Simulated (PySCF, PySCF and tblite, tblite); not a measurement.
# C₆H₁₃BO₂: conformers and averaged spectra, part 3 of 4

PySCF and tblite. Atoms count from 0.

## 6. Shieldings, conformer 2: PBE0/pcSseg-1

What the job is given:

```
{"job": {"xc": "PBE0", "basis": "pcSseg-1", "kind": "nmr", "pop": false}, "charge": 0, "multiplicity": 1}
C      2.584315     0.304117     0.710589
C      1.837633     0.030641    -0.600186
C      0.365943     0.262878    -0.397174
O     -0.101893     1.377998    -0.658205
B     -1.527789     1.837117    -0.245182
O     -2.291388     0.715084     0.262427
C     -1.570536    -0.169979     1.040336
C     -0.458414    -0.838723     0.189005
C     -1.104167    -1.648078    -0.943196
H      3.651042     0.154812     0.565705
H      2.244751    -0.365422     1.497230
H      2.417234     1.329340     1.031174
H      2.204355     0.710377    -1.370540
H      2.010066    -1.000285    -0.912542
H     -1.242335     2.672187     0.572482
H     -2.035840     2.275778    -1.221044
H     -1.097461     0.329566     1.904333
H     -2.258327    -0.936947     1.414653
H      0.170237    -1.494765     0.799094
H     -0.355191    -2.010946    -1.644509
H     -1.636851    -2.498834    -0.525275
H     -1.815796    -1.016531    -1.470024
```

The program printed:

```text
coarse grid: 17840 points
cycle   1  E = -411.0130804655  dE =  1.266e+00  |g| = 8.857e-01  |ddm| = 3.988e+00
cycle   2  E = -410.5097156892  dE =  5.034e-01  |g| = 1.773e+00  |ddm| = 2.543e+00
cycle   3  E = -411.1670660342  dE = -6.574e-01  |g| = 2.325e-01  |ddm| = 2.006e+00
cycle   4  E = -411.1791716757  dE = -1.211e-02  |g| = 8.246e-02  |ddm| = 2.868e-01
cycle   5  E = -411.1804504240  dE = -1.279e-03  |g| = 3.337e-02  |ddm| = 7.429e-02
cycle   6  E = -411.1806285427  dE = -1.781e-04  |g| = 1.136e-02  |ddm| = 2.968e-02
cycle   7  E = -411.1806553450  dE = -2.680e-05  |g| = 1.119e-03  |ddm| = 9.814e-03
cycle   8  E = -411.1806558697  dE = -5.247e-07  |g| = 5.302e-04  |ddm| = 2.554e-03
final grid: 170712 points
cycle   9  E = -411.2539345961  dE = -5.448e-05  |g| = 1.351e-02  |ddm| = 3.494e-02
cycle  10  E = -411.2538769501  dE =  5.765e-05  |g| = 2.207e-02  |ddm| = 2.310e-02
cycle  11  E = -411.2539697659  dE = -9.282e-05  |g| = 3.228e-03  |ddm| = 1.585e-02
cycle  12  E = -411.2539719229  dE = -2.157e-06  |g| = 3.899e-04  |ddm| = 2.554e-03
cycle  13  E = -411.2539719460  dE = -2.308e-08  |g| = 1.980e-04  |ddm| = 5.255e-04
cycle  14  E = -411.2539719531  dE = -7.035e-09  |g| = 4.499e-05  |ddm| = 2.092e-04
cycle  15  E = -411.2539719535  dE = -4.035e-10  |g| = 1.121e-05  |ddm| = 4.461e-05
converged SCF energy = -411.2539719535

GIAO shielding tensors (ppm)
atom      isotropic    diamagn.    paramagn.     s11        s22        s33       span
  0 C      174.635     247.640     -73.005    167.393    169.523    186.989     19.596
  1 C      145.812     251.499    -105.687    127.728    135.246    174.461     46.734
  2 C      -48.691     257.441    -306.133   -157.881    -98.254    110.061    267.941
  3 O     -156.043     400.475    -556.518   -491.569   -321.445    344.885    836.454
  4 B       98.863     188.215     -89.352     89.810     96.850    109.930     20.121
  5 O      284.239     395.555    -111.316    200.508    282.549    369.661    169.153
  6 C      121.669     246.100    -124.431     96.078    116.594    152.334     56.256
  7 C      139.989     253.251    -113.262    122.029    141.226    156.711     34.682
  8 C      168.462     248.096     -79.634    154.360    163.036    187.990     33.630
  9 H       30.261      27.397       2.864     26.177     27.051     37.554     11.377
 10 H       30.538      30.966      -0.428     26.065     30.200     35.348      9.283
 11 H       30.445      29.962       0.484     25.903     28.925     36.508     10.606
 12 H       29.187      30.872      -1.685     25.673     27.759     34.128      8.455
 13 H       29.124      32.150      -3.026     25.338     29.191     32.843      7.505
 14 H       28.006      30.433      -2.427     24.832     28.030     31.157      6.326
 15 H       27.875      30.301      -2.427     25.237     27.217     31.169      5.932
 16 H       27.879      31.464      -3.585     23.294     27.787     32.558      9.264
 17 H       27.695      30.478      -2.783     23.504     26.835     32.746      9.242
 18 H       29.059      35.231      -6.171     26.123     27.726     33.329      7.206
 19 H       30.741      30.780      -0.039     25.790     29.754     36.678     10.888
 20 H       30.361      30.035       0.326     26.518     27.095     37.471     10.953
 21 H       29.363      30.329      -0.966     24.271     29.993     33.825      9.554
```

Wall time 39 s (1 thread of Arm Neoverse V2, shared host).

This run: HOMO -6.59 eV, LUMO -1.96 eV; dipole 6.75 D.

## 7. Shieldings, conformer 3: PBE0/pcSseg-1

What the job is given:

```
{"job": {"xc": "PBE0", "basis": "pcSseg-1", "kind": "nmr", "pop": false}, "charge": 0, "multiplicity": 1}
C      2.540380     0.613294    -1.083293
C      1.589603    -0.412465    -0.479398
C      0.343415     0.215209     0.084193
O      0.164747     1.428815    -0.082971
B     -1.149978     2.182235     0.238035
O     -2.066288     1.309882     0.951840
C     -2.057087    -0.000185     0.523936
C     -0.662257    -0.639993     0.794587
C     -0.619284    -2.122874     0.445074
H      2.050363     1.158274    -1.885624
H      3.421907     0.118104    -1.482113
H      2.852221     1.332039    -0.330119
H      1.290598    -1.138713    -1.240210
H      2.086558    -0.970725     0.318433
H     -0.848860     3.107126     0.913943
H     -1.498460     2.482790    -0.872701
H     -2.823943    -0.550677     1.080883
H     -2.276475    -0.089405    -0.554480
H     -0.483324    -0.514015     1.870253
H     -1.407421    -2.640999     0.986416
H     -0.787848    -2.274868    -0.618718
H      0.331021    -2.573462     0.719586
```

The program printed:

```text
coarse grid: 17840 points
cycle   1  E = -411.0087635183  dE =  1.276e+00  |g| = 8.944e-01  |ddm| = 4.039e+00
cycle   2  E = -410.4895757814  dE =  5.192e-01  |g| = 1.790e+00  |ddm| = 2.641e+00
cycle   3  E = -411.1650420809  dE = -6.755e-01  |g| = 2.490e-01  |ddm| = 2.081e+00
cycle   4  E = -411.1789611837  dE = -1.392e-02  |g| = 8.741e-02  |ddm| = 3.180e-01
cycle   5  E = -411.1802540561  dE = -1.293e-03  |g| = 4.181e-02  |ddm| = 8.192e-02
cycle   6  E = -411.1805598178  dE = -3.058e-04  |g| = 9.923e-03  |ddm| = 3.687e-02
cycle   7  E = -411.1805808504  dE = -2.103e-05  |g| = 1.337e-03  |ddm| = 9.025e-03
cycle   8  E = -411.1805815180  dE = -6.675e-07  |g| = 7.085e-04  |ddm| = 2.844e-03
final grid: 170712 points
cycle   9  E = -411.2543262899  dE = -7.759e-05  |g| = 1.379e-02  |ddm| = 4.703e-02
cycle  10  E = -411.2542744773  dE =  5.181e-05  |g| = 2.159e-02  |ddm| = 2.440e-02
cycle  11  E = -411.2543633244  dE = -8.885e-05  |g| = 3.472e-03  |ddm| = 1.663e-02
cycle  12  E = -411.2543658171  dE = -2.493e-06  |g| = 4.266e-04  |ddm| = 2.783e-03
cycle  13  E = -411.2543658443  dE = -2.722e-08  |g| = 2.321e-04  |ddm| = 6.278e-04
cycle  14  E = -411.2543658537  dE = -9.444e-09  |g| = 5.117e-05  |ddm| = 2.458e-04
cycle  15  E = -411.2543658542  dE = -5.329e-10  |g| = 1.141e-05  |ddm| = 4.962e-05
converged SCF energy = -411.2543658542

GIAO shielding tensors (ppm)
atom      isotropic    diamagn.    paramagn.     s11        s22        s33       span
  0 C      177.838     244.343     -66.505    174.458    174.927    184.128      9.670
  1 C      147.900     253.616    -105.716    125.534    147.778    170.388     44.854
  2 C      -46.038     258.793    -304.831   -150.533    -93.749    106.169    256.702
  3 O     -157.864     401.476    -559.340   -504.718   -325.990    357.116    861.834
  4 B       98.398     187.945     -89.547     90.216     94.924    110.054     19.838
  5 O      265.351     395.663    -130.311    173.533    258.417    364.105    190.572
  6 C      118.871     246.810    -127.939     87.003    108.418    161.192     74.189
  7 C      136.843     253.527    -116.684    114.435    141.713    154.380     39.945
  8 C      173.852     249.193     -75.341    162.207    173.752    185.597     23.389
  9 H       30.221      29.510       0.712     25.710     28.625     36.329     10.619
 10 H       30.694      26.891       3.803     25.772     28.320     37.990     12.218
 11 H       30.478      29.095       1.382     26.296     28.309     36.827     10.531
 12 H       29.054      32.727      -3.673     23.802     30.243     33.116      9.314
 13 H       28.993      32.155      -3.162     23.732     30.531     32.716      8.984
 14 H       27.855      30.438      -2.583     24.990     27.809     30.766      5.777
 15 H       27.925      30.668      -2.743     24.708     28.222     30.845      6.137
 16 H       27.423      30.046      -2.624     22.363     28.475     31.430      9.067
 17 H       28.140      31.662      -3.523     23.903     28.815     31.700      7.797
 18 H       29.224      32.722      -3.497     25.189     28.857     33.627      8.438
 19 H       30.556      29.527       1.029     25.699     28.683     37.286     11.587
 20 H       30.876      31.799      -0.923     27.826     28.475     36.328      8.501
 21 H       30.157      31.052      -0.894     25.630     29.021     35.820     10.190
```

Run time: 36 s. Hardware: 1 thread of Arm Neoverse V2, shared host.

In short: HOMO -6.54 eV, LUMO -1.93 eV; dipole 6.85 D.

## 8. Shieldings, conformer 4: PBE0/pcSseg-1

What the job is given:

```
{"job": {"xc": "PBE0", "basis": "pcSseg-1", "kind": "nmr", "pop": false}, "charge": 0, "multiplicity": 1}
C      2.471566    -0.350838     0.860236
C      1.723458    -0.228532    -0.471767
C      0.373231     0.398806    -0.254909
O      0.231565     1.580214    -0.602553
B     -1.100231     2.358692    -0.575296
O     -2.124625     1.577497     0.095912
C     -2.072759     0.225689    -0.171180
C     -0.744238    -0.382484     0.367278
C     -0.678530    -1.891828     0.155836
H      1.931670    -0.986355     1.557107
H      2.596367     0.629719     1.312777
H      3.455511    -0.780708     0.691175
H      2.293711     0.413372    -1.145501
H      1.615972    -1.213295    -0.926160
H     -0.884004     3.357776     0.024039
H     -1.280143     2.529946    -1.751429
H     -2.921210    -0.256064     0.328371
H     -2.136989     0.012623    -1.252539
H     -0.727446    -0.161940     1.442359
H     -0.660115    -2.131117    -0.905245
H      0.192582    -2.331664     0.633608
H     -1.565752    -2.350124     0.587031
```

The program printed:

```text
coarse grid: 17840 points
cycle   1  E = -411.0093933226  dE =  1.269e+00  |g| = 8.879e-01  |ddm| = 4.014e+00
cycle   2  E = -410.4836689959  dE =  5.257e-01  |g| = 1.792e+00  |ddm| = 2.629e+00
cycle   3  E = -411.1612659606  dE = -6.776e-01  |g| = 2.631e-01  |ddm| = 2.089e+00
cycle   4  E = -411.1767664725  dE = -1.550e-02  |g| = 8.786e-02  |ddm| = 3.261e-01
cycle   5  E = -411.1780060026  dE = -1.240e-03  |g| = 4.312e-02  |ddm| = 7.886e-02
cycle   6  E = -411.1783317581  dE = -3.258e-04  |g| = 1.053e-02  |ddm| = 3.771e-02
cycle   7  E = -411.1783557821  dE = -2.402e-05  |g| = 1.450e-03  |ddm| = 9.625e-03
cycle   8  E = -411.1783565597  dE = -7.776e-07  |g| = 7.343e-04  |ddm| = 3.252e-03
final grid: 170712 points
cycle   9  E = -411.2521237579  dE = -7.538e-05  |g| = 1.445e-02  |ddm| = 4.337e-02
cycle  10  E = -411.2520601565  dE =  6.360e-05  |g| = 2.328e-02  |ddm| = 2.610e-02
cycle  11  E = -411.2521640851  dE = -1.039e-04  |g| = 3.459e-03  |ddm| = 1.810e-02
cycle  12  E = -411.2521665210  dE = -2.436e-06  |g| = 5.187e-04  |ddm| = 2.748e-03
cycle  13  E = -411.2521665625  dE = -4.151e-08  |g| = 2.376e-04  |ddm| = 6.956e-04
cycle  14  E = -411.2521665724  dE = -9.922e-09  |g| = 5.249e-05  |ddm| = 2.518e-04
cycle  15  E = -411.2521665730  dE = -5.676e-10  |g| = 1.320e-05  |ddm| = 5.246e-05
converged SCF energy = -411.2521665730

GIAO shielding tensors (ppm)
atom      isotropic    diamagn.    paramagn.     s11        s22        s33       span
  0 C      173.447     247.591     -74.145    165.539    168.250    186.551     21.012
  1 C      147.631     251.205    -103.574    125.752    142.703    174.438     48.686
  2 C      -47.875     257.846    -305.721   -152.660    -95.872    104.908    257.568
  3 O     -163.700     400.235    -563.935   -493.298   -326.157    328.356    821.654
  4 B       99.337     187.257     -87.920     90.967     96.427    110.616     19.649
  5 O      267.814     395.869    -128.055    179.574    260.239    363.628    184.054
  6 C      119.216     245.530    -126.314     86.929    108.784    161.934     75.005
  7 C      140.390     253.717    -113.327    119.714    143.981    157.474     37.760
  8 C      173.760     249.330     -75.569    160.534    174.368    186.379     25.845
  9 H       30.417      30.906      -0.489     25.562     30.751     34.938      9.377
 10 H       30.532      29.633       0.899     26.166     28.749     36.681     10.515
 11 H       30.267      27.495       2.772     26.192     26.927     37.683     11.491
 12 H       29.192      31.125      -1.933     25.179     28.296     34.102      8.924
 13 H       28.863      32.464      -3.601     25.290     29.623     31.675      6.385
 14 H       27.958      30.230      -2.272     25.295     27.563     31.016      5.721
 15 H       27.936      30.051      -2.115     24.912     27.913     30.982      6.070
 16 H       27.421      29.796      -2.375     22.408     28.510     31.346      8.939
 17 H       28.089      31.236      -3.147     23.646     28.864     31.757      8.112
 18 H       29.132      33.389      -4.257     26.036     28.269     33.091      7.055
 19 H       30.794      31.728      -0.934     27.802     28.013     36.567      8.766
 20 H       30.127      31.584      -1.456     25.333     29.531     35.519     10.186
 21 H       30.556      29.925       0.631     25.730     28.692     37.245     11.515
```

It took 38 s on 1 thread of Arm Neoverse V2, shared host.

In short: HOMO -6.53 eV, LUMO -2.01 eV; dipole 7.04 D.

## 9. Shieldings, conformer 5: PBE0/pcSseg-1

What the job is given:

```
{"job": {"xc": "PBE0", "basis": "pcSseg-1", "kind": "nmr", "pop": false}, "charge": 0, "multiplicity": 1}
C      2.423621    -0.479077    -0.124213
C      1.475542    -0.282266     1.064820
C      0.205480     0.383866     0.604913
O      0.251258     1.611624     0.425758
B     -0.824298     2.443727    -0.300154
O     -1.991713     1.627256    -0.587929
C     -1.711460     0.318373    -0.909527
C     -1.033349    -0.398054     0.301037
C     -0.846109    -1.891705     0.064994
H      1.991757    -1.149821    -0.862178
H      3.363261    -0.903726     0.219534
H      2.626398     0.476912    -0.600378
H      1.266564    -1.237679     1.541570
H      1.960552     0.378734     1.785948
H     -1.114177     3.334467     0.425307
H     -0.201784     2.793332    -1.268011
H     -2.654190    -0.187197    -1.147809
H     -1.038939     0.234656    -1.780994
H     -1.717346    -0.247933     1.146456
H     -1.801500    -2.329664    -0.215252
H     -0.144026    -2.075381    -0.743935
H     -0.495951    -2.401059     0.959192
```

The program printed:

```text
coarse grid: 17840 points
cycle   1  E = -411.0067486179  dE =  1.272e+00  |g| = 8.923e-01  |ddm| = 4.014e+00
cycle   2  E = -410.4102156806  dE =  5.965e-01  |g| = 1.866e+00  |ddm| = 2.716e+00
cycle   3  E = -411.1555754493  dE = -7.454e-01  |g| = 3.001e-01  |ddm| = 2.216e+00
cycle   4  E = -411.1752779368  dE = -1.970e-02  |g| = 1.002e-01  |ddm| = 3.580e-01
cycle   5  E = -411.1766353064  dE = -1.357e-03  |g| = 5.460e-02  |ddm| = 8.951e-02
cycle   6  E = -411.1771876127  dE = -5.523e-04  |g| = 1.064e-02  |ddm| = 4.680e-02
cycle   7  E = -411.1772127702  dE = -2.516e-05  |g| = 1.589e-03  |ddm| = 1.022e-02
cycle   8  E = -411.1772137133  dE = -9.430e-07  |g| = 6.651e-04  |ddm| = 3.451e-03
final grid: 170712 points
cycle   9  E = -411.2505878645  dE = -6.617e-05  |g| = 1.425e-02  |ddm| = 3.807e-02
cycle  10  E = -411.2505249938  dE =  6.287e-05  |g| = 2.306e-02  |ddm| = 2.567e-02
cycle  11  E = -411.2506274077  dE = -1.024e-04  |g| = 3.418e-03  |ddm| = 1.778e-02
cycle  12  E = -411.2506297939  dE = -2.386e-06  |g| = 4.900e-04  |ddm| = 2.679e-03
cycle  13  E = -411.2506298339  dE = -3.999e-08  |g| = 2.145e-04  |ddm| = 6.654e-04
cycle  14  E = -411.2506298417  dE = -7.883e-09  |g| = 5.954e-05  |ddm| = 2.369e-04
cycle  15  E = -411.2506298425  dE = -7.158e-10  |g| = 1.117e-05  |ddm| = 5.958e-05
converged SCF energy = -411.2506298425

GIAO shielding tensors (ppm)
atom      isotropic    diamagn.    paramagn.     s11        s22        s33       span
  0 C      174.199     247.573     -73.374    164.542    171.833    186.221     21.679
  1 C      149.734     251.076    -101.342    127.202    148.660    173.340     46.137
  2 C      -47.216     257.851    -305.067   -151.566    -95.723    105.640    257.206
  3 O     -156.788     401.038    -557.826   -494.099   -315.681    339.416    833.515
  4 B       98.566     187.740     -89.174     89.835     95.457    110.406     20.570
  5 O      260.507     395.094    -134.587    164.845    252.731    363.945    199.100
  6 C      118.010     247.135    -129.125     86.622    108.455    158.953     72.331
  7 C      136.621     254.338    -117.717    114.945    140.523    154.394     39.449
  8 C      174.497     249.675     -75.179    161.088    174.477    187.925     26.837
  9 H       30.596      31.095      -0.499     25.650     30.826     35.313      9.663
 10 H       30.334      27.712       2.622     26.306     27.021     37.677     11.371
 11 H       30.247      30.121       0.126     25.618     28.950     36.174     10.555
 12 H       28.777      32.638      -3.861     24.834     29.573     31.923      7.089
 13 H       29.242      30.353      -1.111     25.774     27.200     34.752      8.978
 14 H       27.859      30.041      -2.182     25.162     27.503     30.912      5.750
 15 H       27.941      30.536      -2.595     24.921     28.097     30.804      5.883
 16 H       27.370      30.249      -2.879     22.334     28.590     31.187      8.853
 17 H       28.114      31.928      -3.814     24.025     28.897     31.421      7.396
 18 H       29.166      32.338      -3.171     24.703     28.910     33.886      9.183
 19 H       30.496      29.813       0.682     25.608     28.691     37.188     11.580
 20 H       30.615      32.126      -1.512     26.837     29.277     35.730      8.894
 21 H       30.065      31.135      -1.070     25.787     28.479     35.929     10.142
```

Run time: 37 s. Hardware: 1 thread of Arm Neoverse V2, shared host.

Key values: HOMO -6.52 eV, LUMO -2.05 eV; dipole 6.90 D.

(Part 3 of 4 ends here.)
